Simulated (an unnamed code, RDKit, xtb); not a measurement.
# C5H10BFO: which of the isomers drawn lies lowest?

Which of a sample of isomers of C5H10BFO is the most stable in the gas at 298.15 K, and what are its properties? The sample is small against all isomers, and the most stable one of this formula need not be in it.

The funnel: GFN2-xTB relaxations, single points with a density functional, relaxations at r2SCAN-D4/def2-SVP, harmonic vibrations (at GFN2-xTB), and a last energy at a higher level. All values are calculated.

## (1) Drawing up candidates

Isomers were taken from a list of plausible structures; this is a sample, not all of them. That gives 13 candidates.

```
label                          SMILES     spin
 c123                 F[C@@H]1CCBCOC1  singlet
 c151             COB[C@@H]1CC[C@H]1F  singlet
 c189             CO[C@@H]1BCC[C@H]1F  singlet
 c269          C[C@@H]1CO[C@@H](BF)C1  singlet
 c316                   COCB/C(C)=C/F  singlet
 c325               BC(=C)CO[C@H](C)F  singlet
 c360                 C=CBCO[C@H](C)F  singlet
 c478                   CC(C)OB/C=C\F  singlet
 c519                 F[C@@H]1CCBOCC1  singlet
 c614                COB1CC[C@H](F)C1  singlet
 c774                   BO/C=C(/C)CCF  singlet
 c776           CC#C[B@H-](F)[O+](C)C  singlet
 c786  F[C@@H]1[C@@H]2C[BH2-][O+]1CC2  singlet
```

Candidates are built by distance geometry, with a force field where one applies, in up to four conformers (letters a to d).

## (2) Search with GFN2-xTB

All 38 starts are relaxed the same way. One of them, c360b (taken from a list of plausible isomers, embedded by distance geometry and UFF), in full:

The input, start.xyz:

```xyz
18
c360b
C     -0.092478     1.784479     2.159881
C     -0.239795     1.355017     0.950070
C      0.748341     0.683718    -1.574630
C     -0.255328    -0.995898    -2.844878
C     -1.702907    -0.598518    -3.087846
B      0.984090     1.130414    -0.045600
F     -0.071763    -2.343364    -3.002803
O      0.139478    -0.603640    -1.553153
H     -0.927424     1.901583     2.809575
H      0.842875     1.942305     2.561467
H     -1.235576     1.172060     0.535972
H      2.060746     1.350043     0.391748
H      1.706557     0.654016    -2.060453
H      0.170388     1.451675    -2.047109
H      0.394182    -0.471475    -3.620376
H     -1.878780     0.446198    -3.037118
H     -1.985390    -0.990732    -4.073138
H     -2.305813    -1.159830    -2.351814
```

Run with:

```sh
$ xtb start.xyz --gfn 2 --opt
```

The program printed (excerpt; [...] marks lines left out):

```text
* xtb version 6.7.1
[...]
          :  # basis functions                  42          :
[...]
          :  # electrons                        46          :
[...]
          :  Hamiltonian                  GFN2-xTB          :
[...]
          :  net charge                          0          :
          :  unpaired electrons                  0          :
[...]
   *** convergence criteria satisfied after 12 iterations ***
[...]
   *** GEOMETRY OPTIMIZATION CONVERGED AFTER 35 ITERATIONS ***
[...]
   *** convergence criteria satisfied after 3 iterations ***
[...]
         ::                     SUMMARY                     ::
         :::::::::::::::::::::::::::::::::::::::::::::::::::::
         :: total energy             -25.787688506396 Eh    ::
         :: gradient norm              0.000619170465 Eh/a0 ::
         :: HOMO-LUMO gap              3.489768161739 eV    ::
         ::.................................................::
         :: SCC energy               -26.063977006303 Eh    ::
         :: -> isotropic ES            0.053836982752 Eh    ::
         :: -> anisotropic ES          0.002649548004 Eh    ::
         :: -> anisotropic XC          0.002581475876 Eh    ::
         :: -> dispersion             -0.009713785051 Eh    ::
         :: repulsion energy           0.276288499907 Eh    ::
         :: add. restraining           0.000000000000 Eh    ::
         :: total charge              -0.000000000000 e     ::
         :::::::::::::::::::::::::::::::::::::::::::::::::::::
[...]
        23        2.0000           -0.4099223             -11.1546 (HOMO)
        24                         -0.2816757              -7.6648 (LUMO)
[...]
     #   Z          covCN         q      C6AA      α(0)
     1   6          2.835    -0.061    29.513     8.903
     2   6          2.809    -0.096    30.403     9.034
     3   6          3.621     0.001    21.030     6.612
     4   6          3.561     0.285    17.008     6.013
     5   6          3.753    -0.124    22.936     6.829
     6   5          2.744     0.234    17.870     7.077
     7   9          0.783    -0.282    12.122     4.113
     8   8          1.702    -0.311    19.186     5.914
     9   1          0.926     0.046     2.376     2.410
    10   1          0.926     0.047     2.362     2.403
    11   1          0.925     0.053     2.288     2.366
    12   1          0.939    -0.083     4.991     3.493
    13   1          0.923     0.053     2.285     2.364
    14   1          0.923     0.032     2.565     2.505
[...]
     #   Z sym  total        # sym  WBO       # sym  WBO       # sym  WBO
 ---------------------------------------------------------------------------
     1   6      3.985 --     2      1.902     9      0.976    10      0.976
                             6      0.109
     2   6      3.971 --     1      1.902     6      1.088    11      0.966
     3   6      3.896 --     6      1.016     8      0.948    14      0.944
                            13      0.941
     4   6      3.895 --     8      1.041     5      0.998    15      0.947
                             7      0.886
     5   6      3.989 --     4      0.998    17      0.984    16      0.983
                            18      0.982
     6   5      3.284 --     2      1.088     3      1.016    12      0.973
                             1      0.109
     7   9      0.982 --     4      0.886
     8   8      2.116 --     4      1.041     3      0.948
[...]
molecular dipole:
                 x           y           z       tot (Debye)
 q only:       -0.261       0.766       0.257
   full:       -0.248       0.766       0.008       2.047
molecular quadrupole (traceless):
[...]
          | TOTAL ENERGY              -25.787688506396 Eh   |
          | GRADIENT NORM               0.000619170465 Eh/α |
          | HOMO-LUMO GAP               3.489768161739 eV   |
           -------------------------------------------------
[...]
```

## (3) Distinct minima at GFN2-xTB

38 of the 38 relaxations converged; 1 ended on a minimum already found. 37 distinct structures remain, the lowest 22 here:

```
label  start                    SMILES after     spin  energy (kcal/mol)
c519a  drawn                 F[C@@H]1CCBOCC1  singlet                0.0
c519b  drawn                 F[C@@H]1CCBOCC1  singlet                1.6
c269b  drawn          C[C@@H]1CO[C@@H](BF)C1  singlet                4.1
c269c  drawn          C[C@@H]1CO[C@@H](BF)C1  singlet                4.7
c269d  drawn          C[C@@H]1CO[C@@H](BF)C1  singlet                6.4
c269a  drawn          C[C@@H]1CO[C@@H](BF)C1  singlet                6.7
c614a  drawn                COB1CC[C@H](F)C1  singlet                7.3
c614b  drawn                COB1CC[C@H](F)C1  singlet                7.4
c774b  drawn                   BO/C=C(/C)CCF  singlet               15.6
c774a  drawn                   BO/C=C(/C)CCF  singlet               16.1
c774c  drawn                   BO/C=C(/C)CCF  singlet               16.7
c151b  drawn             COB[C@@H]1CC[C@H]1F  singlet               18.3
c151c  drawn             COB[C@@H]1CC[C@H]1F  singlet               18.4
c151a  drawn             COB[C@@H]1CC[C@H]1F  singlet               18.6
c151d  drawn             COB[C@@H]1CC[C@H]1F  singlet               18.6
c478b  drawn                   CC(C)OB/C=C\F  singlet               24.0
c478a  drawn                   CC(C)OB/C=C\F  singlet               24.5
c478d  drawn                   CC(C)OB/C=C\F  singlet               25.2
c478c  drawn                   CC(C)OB/C=C\F  singlet               26.0
c786a  drawn  F[C@@H]1[C@@H]2C[BH2-][O+]1CC2  singlet               30.3
c123a  drawn                 F[C@@H]1CCBCOC1  singlet               42.6
c189a  drawn             CO[C@@H]1BCC[C@H]1F  singlet               44.2
```

## (4) Screening with a density functional

A choice of the minima (the low ones first, few conformers of a pattern, up to a cap) and the lowest that fell apart get a single point at r2SCAN-D4/def2-SVP on the tight-binding geometry, and one at HF/STO-3G for comparison. The lowest singlets are also tried as triplets at the same geometry (label ending in t). Within 30 kcal/mol but not screened, among others: c269d, c269a, c774c, c151a, c151d, c478d, c478c. The first, c519a:

The input, input.yaml:

```yaml
basis:
  gaussian:
    orbitals: def2-SVP
crystal:
  periodic: [false, false, false]
  atoms:
    - {symbol: C, position_ang: [-0.129773, -0.262366, 0.890603]}
    - {symbol: C, position_ang: [0.768614, -0.149097, -0.333693]}
    - {symbol: C, position_ang: [0.109276, -0.709441, -1.601172]}
    - {symbol: C, position_ang: [-2.440653, 0.149645, -0.110288]}
    - {symbol: C, position_ang: [-1.366580, 0.631844, 0.863340]}
    - {symbol: B, position_ang: [-1.111431, 0.166820, -2.155494]}
    - {symbol: F, position_ang: [0.614840, 0.085731, 2.011069]}
    - {symbol: O, position_ang: [-2.185243, 0.499392, -1.452500]}
    - {symbol: H, position_ang: [-0.423203, -1.309373, 1.056002]}
    - {symbol: H, position_ang: [1.689346, -0.698310, -0.118520]}
    - {symbol: H, position_ang: [1.036317, 0.899226, -0.483183]}
    - {symbol: H, position_ang: [-0.239041, -1.724141, -1.382652]}
    - {symbol: H, position_ang: [0.883632, -0.809308, -2.361857]}
    - {symbol: H, position_ang: [-1.131595, 0.562162, -3.261616]}
    - {symbol: H, position_ang: [-3.397621, 0.617314, 0.144896]}
    - {symbol: H, position_ang: [-2.553144, -0.938968, -0.032112]}
    - {symbol: H, position_ang: [-1.074298, 1.650580, 0.600517]}
    - {symbol: H, position_ang: [-1.788007, 0.648453, 1.870963]}
hamiltonian:
  xc: {name: r2SCAN}
  dispersion: d4
scf:
  lower_state_search: "off"
```

Run with:

```sh
$ dft run input.yaml --threads 4 --pin off --max-ram 7830MiB --events-out events.jsonl --progress --plain --runs-dir runs
```

The program printed (excerpt; [...] marks lines left out):

```text
Warning: RAYON_NUM_THREADS=4 ignored (pool sized by the plan → 4); use --threads N
Functional definition: r2SCAN
  name "r2SCAN"
[...]
1815 factors; their error is unknown
[...]
mean field -10775.51054581 eV, -395.9927086553 hartree, gradient 1.8e-6 eV, S^2 0.000000; 0 other end points of the search recorded, 0 dependent functions left out
reference -10775.51055725 eV, -395.9927090756 hartree; 31, 31 occupied and 131, 131 virtual orbitals, 1815 factors
Total energy: -10775.62506367 eV, -395.9969171088 hartree
Checks for a lower state left out: stability, starts, cluster_reference, orbital_swaps, neighbouring_geometries, increment
```

Run time: 2.3 s. Hardware: 4 threads of Arm Neoverse V2, shared host; peak memory 0.23 GiB.

Relative energies in kcal/mol, each column from its lowest structure that stays in one piece:

```
 label                  SMILES     spin  GFN2-xTB  HF/STO-3G  r2SCAN-D4/def2-SVP
 c614b        COB1CC[C@H](F)C1  singlet       7.4        0.6                 0.0
 c614a        COB1CC[C@H](F)C1  singlet       7.3        0.0                 0.5
 c519a         F[C@@H]1CCBOCC1  singlet       0.0        5.5                 5.0
 c519b         F[C@@H]1CCBOCC1  singlet       1.6        7.6                 6.5
 c269b  C[C@@H]1CO[C@@H](BF)C1  singlet       4.1        5.9                10.1
 c269c  C[C@@H]1CO[C@@H](BF)C1  singlet       4.7        7.1                10.4
 c478b           CC(C)OB/C=C\F  singlet      24.0       39.1                17.9
 c478a           CC(C)OB/C=C\F  singlet      24.5       41.1                20.3
 c151c     COB[C@@H]1CC[C@H]1F  singlet      18.4       30.1                31.1
 c151b     COB[C@@H]1CC[C@H]1F  singlet      18.3       31.9                33.3
 c774b           BO/C=C(/C)CCF  singlet      15.6       53.6                33.4
 c774a           BO/C=C(/C)CCF  singlet      16.1       54.1                34.5
c519at         F[C@@H]1CCBOCC1  triplet         –          –               129.1
c614bt        COB1CC[C@H](F)C1  triplet         –          –               131.1
```

Measured from c614b, GFN2-xTB misplaces c774a by 26 kcal/mol against r2SCAN-D4/def2-SVP, so minima dropped on its energies alone could hide the lowest isomer.

## (5) Relaxing the best candidates

4 candidates are relaxed at r2SCAN-D4/def2-SVP (chosen among the lowest in one piece, one conformer a pattern). The first, c614b:

The input, input.yaml:

```yaml
basis:
  gaussian:
    orbitals: def2-SVP
crystal:
  periodic: [false, false, false]
  atoms:
    - {symbol: C, position_ang: [0.340111, -2.924933, 1.462024]}
    - {symbol: C, position_ang: [-1.406767, 0.000776, -0.448437]}
    - {symbol: C, position_ang: [-0.590913, 1.072787, -1.188037]}
    - {symbol: C, position_ang: [0.665295, 0.367458, -1.699267]}
    - {symbol: C, position_ang: [1.081214, -0.636279, -0.620515]}
    - {symbol: B, position_ang: [-0.307550, -1.022250, 0.089993]}
    - {symbol: F, position_ang: [0.353352, -0.325476, -2.860886]}
    - {symbol: O, position_ang: [-0.575543, -1.979926, 0.962744]}
    - {symbol: H, position_ang: [0.446399, -2.771739, 2.538305]}
    - {symbol: H, position_ang: [1.318918, -2.838549, 0.986079]}
    - {symbol: H, position_ang: [-0.064965, -3.923250, 1.284490]}
    - {symbol: H, position_ang: [-2.051986, 0.440901, 0.309507]}
    - {symbol: H, position_ang: [-2.061701, -0.507926, -1.157869]}
    - {symbol: H, position_ang: [-1.136999, 1.528751, -2.013260]}
    - {symbol: H, position_ang: [-0.284008, 1.858198, -0.496806]}
    - {symbol: H, position_ang: [1.460698, 1.064483, -1.989984]}
    - {symbol: H, position_ang: [1.628144, -1.460792, -1.079126]}
    - {symbol: H, position_ang: [1.763577, -0.144726, 0.075474]}
scf:
  lower_state_search: "off"
relax:
  f_tol: 0.006
hamiltonian:
  xc: r2scan
  dispersion: d4
```

Run with:

```sh
$ dft run input.yaml --threads 4 --pin off --max-ram 7830MiB --events-out events.jsonl --progress --plain --runs-dir runs
```

The program printed:

```text
Warning: RAYON_NUM_THREADS=4 ignored (pool sized by the plan → 4); use --threads N
The last accepted step is kept in runs//last_step.txt (removed where the run ends without a failure and the disk answers)
[... 2 set-up lines as earlier in the session ...]
  parameter k0 = 0.174
  parameter k1 = 0.065
  parameter a1 = 4.9479
  exchange = r2scan_x(k0 = k0, k1 = k1, a1 = a1)
  correlation = r2scan_c
these checks for a lower state are left out or cut short: stability, starts, cluster_reference, orbital_swaps, neighbouring_geometries, increment
1815 factors; their error is unknown
mean field evaluation 1: about -10763.3269 eV, gradient 7.2e1 eV
mean field evaluation 2: about -10755.0538 eV, gradient 9.3e1 eV
mean field evaluation 4: about -10775.7578 eV, gradient 5.7e0 eV
mean field evaluation 8: about -10775.8258 eV, gradient 1.7e-1 eV
mean field evaluation 16: about -10775.7351 eV, gradient 6.7e-4 eV
mean field -10775.73511203 eV, -396.0009613116 hartree, gradient 8.8e-6 eV, S^2 0.000000; 0 other end points of the search recorded, 0 dependent functions left out
the calculation of the forces begins
reference -10775.73512389 eV, -396.0009617472 hartree; 31, 31 occupied and 131, 131 virtual orbitals, 1815 factors
relax step   1: F+E_penalty+E_count = -10775.84138456 eV  Δ(F+E_penalty+E_count) = +0.000e0 eV  max|allowed force component| = 1.137e0 eV/Å  Δτ_max = 0.0000 Å  (19 SCF iters, accepted)
these checks for a lower state are left out or cut short: stability, starts, cluster_reference, orbital_swaps, neighbouring_geometries, increment
1815 factors; their error is unknown
mean field -10775.80571947 eV, -396.0035560870 hartree, gradient 3.2e-6 eV, S^2 0.000000; 0 other end points of the search recorded, 0 dependent functions left out
the calculation of the forces begins
reference -10775.80573135 eV, -396.0035565235 hartree; 31, 31 occupied and 131, 131 virtual orbitals, 1815 factors
relax step   2: F+E_penalty+E_count = -10775.91221326 eV  Δ(F+E_penalty+E_count) = -7.083e-2 eV  max|allowed force component| = 4.555e-1 eV/Å  Δτ_max = 0.0634 Å  (19 SCF iters, accepted)
these checks for a lower state are left out or cut short: stability, starts, cluster_reference, orbital_swaps, neighbouring_geometries, increment
1815 factors; their error is unknown
mean field evaluation 32: about -10775.9021 eV, gradient 4.1e-2 eV
mean field -10775.82165907 eV, -396.0041418564 hartree, gradient 1.7e-6 eV, S^2 0.000000; 0 other end points of the search recorded, 0 dependent functions left out
the calculation of the forces begins
reference -10775.82167094 eV, -396.0041422929 hartree; 31, 31 occupied and 131, 131 virtual orbitals, 1815 factors
relax step   3: F+E_penalty+E_count = -10775.92834400 eV  Δ(F+E_penalty+E_count) = -1.613e-2 eV  max|allowed force component| = 7.727e-2 eV/Å  Δτ_max = 0.0728 Å  (20 SCF iters, accepted)
[... from here on, the SCF cycles and remarks between the steps are left out ...]
relax step   4: F+E_penalty+E_count = -10775.93119289 eV  Δ(F+E_penalty+E_count) = -2.849e-3 eV  max|allowed force component| = 1.071e-1 eV/Å  Δτ_max = 0.0307 Å  (21 SCF iters, accepted)
relax step   5: F+E_penalty+E_count = -10775.93256962 eV  Δ(F+E_penalty+E_count) = -1.377e-3 eV  max|allowed force component| = 4.490e-2 eV/Å  Δτ_max = 0.0259 Å  (21 SCF iters, accepted)
relax step   6: F+E_penalty+E_count = -10775.93295544 eV  Δ(F+E_penalty+E_count) = -3.858e-4 eV  max|allowed force component| = 2.122e-2 eV/Å  Δτ_max = 0.0227 Å  (21 SCF iters, accepted)
relax step   7: F+E_penalty+E_count = -10775.93314125 eV  Δ(F+E_penalty+E_count) = -1.858e-4 eV  max|allowed force component| = 3.325e-2 eV/Å  Δτ_max = 0.0176 Å  (21 SCF iters, accepted)
relax step   8: F+E_penalty+E_count = -10775.93326138 eV  Δ(F+E_penalty+E_count) = -1.201e-4 eV  max|allowed force component| = 1.244e-2 eV/Å  Δτ_max = 0.0124 Å  (21 SCF iters, accepted)
relax step   9: F+E_penalty+E_count = -10775.93332502 eV  Δ(F+E_penalty+E_count) = -6.364e-5 eV  max|allowed force component| = 1.123e-2 eV/Å  Δτ_max = 0.0139 Å  (21 SCF iters, accepted)
relax step  10: F+E_penalty+E_count = -10775.93336149 eV  Δ(F+E_penalty+E_count) = -3.647e-5 eV  max|allowed force component| = 9.751e-3 eV/Å  Δτ_max = 0.0106 Å  (21 SCF iters, accepted)
relax step  11: F+E_penalty+E_count = -10775.93339979 eV  Δ(F+E_penalty+E_count) = -3.831e-5 eV  max|allowed force component| = 6.976e-3 eV/Å  Δτ_max = 0.0134 Å  (21 SCF iters, accepted)
relax step  12: F+E_penalty+E_count = -10775.93344946 eV  Δ(F+E_penalty+E_count) = -4.966e-5 eV  max|allowed force component| = 1.832e-2 eV/Å  Δτ_max = 0.0293 Å  (20 SCF iters, accepted)
relax step  13: F+E_penalty+E_count = -10775.93347666 eV  Δ(F+E_penalty+E_count) = -2.720e-5 eV  max|allowed force component| = 1.716e-2 eV/Å  Δτ_max = 0.0075 Å  (22 SCF iters, accepted)
relax step  14: F+E_penalty+E_count = -10775.93351726 eV  Δ(F+E_penalty+E_count) = -4.060e-5 eV  max|allowed force component| = 1.071e-2 eV/Å  Δτ_max = 0.0205 Å  (21 SCF iters, accepted)
relax step  15: F+E_penalty+E_count = -10775.93352339 eV  Δ(F+E_penalty+E_count) = -6.137e-6 eV  max|allowed force component| = 8.785e-3 eV/Å  Δτ_max = 0.0131 Å  (21 SCF iters, accepted)
relax step  16: F+E_penalty+E_count = -10775.93352150 eV  Δ(F+E_penalty+E_count) = +1.895e-6 eV  max|allowed force component| = 1.282e-2 eV/Å  Δτ_max = 0.0089 Å  (22 SCF iters, rejected (line search))
these checks for a lower state are left out or cut short: stability, starts, cluster_reference, orbital_swaps, neighbouring_geometries, increment
1815 factors; their error is unknown
mean field -10775.82659137 eV, -396.0043231151 hartree, gradient 1.2e-6 eV, S^2 0.000000; 0 other end points of the search recorded, 0 dependent functions left out
the calculation of the forces begins
reference -10775.82660320 eV, -396.0043235501 hartree; 31, 31 occupied and 131, 131 virtual orbitals, 1815 factors
relax step  17: F+E_penalty+E_count = -10775.93353478 eV  Δ(F+E_penalty+E_count) = -1.139e-5 eV  max|allowed force component| = 3.025e-3 eV/Å  Δτ_max = 0.0043 Å  (13 SCF iters, accepted)
Total energy: -10775.93354662 eV, -396.0082536483 hartree
Atom 0 at     0.345585    -2.919541     1.414393 Å, force     0.002502    -0.002372     0.001844 eV/Å
Atom 1 at    -1.406892     0.040520    -0.434662 Å, force     0.000979    -0.000094     0.000051 eV/Å
Atom 2 at    -0.565102     1.082913    -1.195928 Å, force    -0.000141     0.000647    -0.000836 eV/Å
Atom 3 at     0.647330     0.313255    -1.713660 Å, force    -0.001176    -0.001152     0.000832 eV/Å
Atom 4 at     1.079109    -0.618591    -0.582773 Å, force     0.000463     0.000030     0.000132 eV/Å
Atom 5 at    -0.321616    -0.991314     0.081051 Å, force     0.000004    -0.000278    -0.000839 eV/Å
Atom 6 at     0.218691    -0.497248    -2.775904 Å, force     0.000091    -0.000135    -0.000460 eV/Å
Atom 7 at    -0.605405    -1.978704     0.957362 Å, force    -0.000406    -0.000094    -0.000073 eV/Å
Atom 8 at     0.374598    -2.895753     2.515186 Å, force    -0.000166    -0.000142    -0.003025 eV/Å
Atom 9 at     1.356013    -2.714037     1.024063 Å, force    -0.002572    -0.000544     0.001005 eV/Å
Atom 10 at     0.039334    -3.929718     1.098977 Å, force     0.000748     0.002784     0.000540 eV/Å
Atom 11 at    -2.060529     0.463529     0.344596 Å, force    -0.000101     0.000389     0.000341 eV/Å
Atom 12 at    -2.072604    -0.497429    -1.135675 Å, force    -0.000136     0.000025     0.000008 eV/Å
Atom 13 at    -1.090502     1.586202    -2.024045 Å, force    -0.000146     0.000341    -0.000334 eV/Å
Atom 14 at    -0.207777     1.871565    -0.509620 Å, force    -0.000074     0.000380     0.000251 eV/Å
Atom 15 at     1.447925     0.960968    -2.114004 Å, force    -0.000070     0.000228     0.000086 eV/Å
Atom 16 at     1.724230    -1.431698    -0.952069 Å, force     0.000075    -0.000015     0.000095 eV/Å
Atom 17 at     1.674887    -0.047410     0.157139 Å, force     0.000128     0.000002     0.000382 eV/Å
Dipole moment:     0.306254    -0.014397     0.380917 e Å
Checks for a lower state left out: stability, starts, cluster_reference, orbital_swaps, neighbouring_geometries, increment
```

It took 40 s on 4 threads of Arm Neoverse V2, shared host; peak memory 0.23 GiB.

Energy change by step (eV): 0.0000, -0.0708, -0.0870, -0.0898, -0.0912, -0.0916, -0.0918, -0.0919, -0.0919, -0.0920, -0.0920, -0.0921, -0.0921, -0.0921, -0.0921, -0.0921, -0.0922.

After the run. Some bond lengths: C2–C3 1.541 Å, C3–C4 1.527 Å, C4–C5 1.528 Å, C2–B6 1.584 Å, C5–B6 1.594 Å, C4–F7 1.403 Å, C1–O8 1.414 Å, B6–O8 1.350 Å, C1–H9 1.101 Å, C1–H10 1.103 Å, C1–H11 1.102 Å, C2–H12 1.102 Å, C2–H13 1.106 Å, C3–H14 1.102 Å, C3–H15 1.105 Å, C4–H16 1.105 Å. Some angles: C2–C3–C4 105.1°, C3–C2–B6 103.1°, C3–C4–C5 106.3°, C3–C4–F7 107.8°, C5–C4–F7 107.1°, C4–C5–B6 101.7°, C2–B6–C5 108.3°, C2–B6–O8 122.9°, C5–B6–O8 128.7°, C1–O8–B6 123.7°.

[end of part 1 of 2]
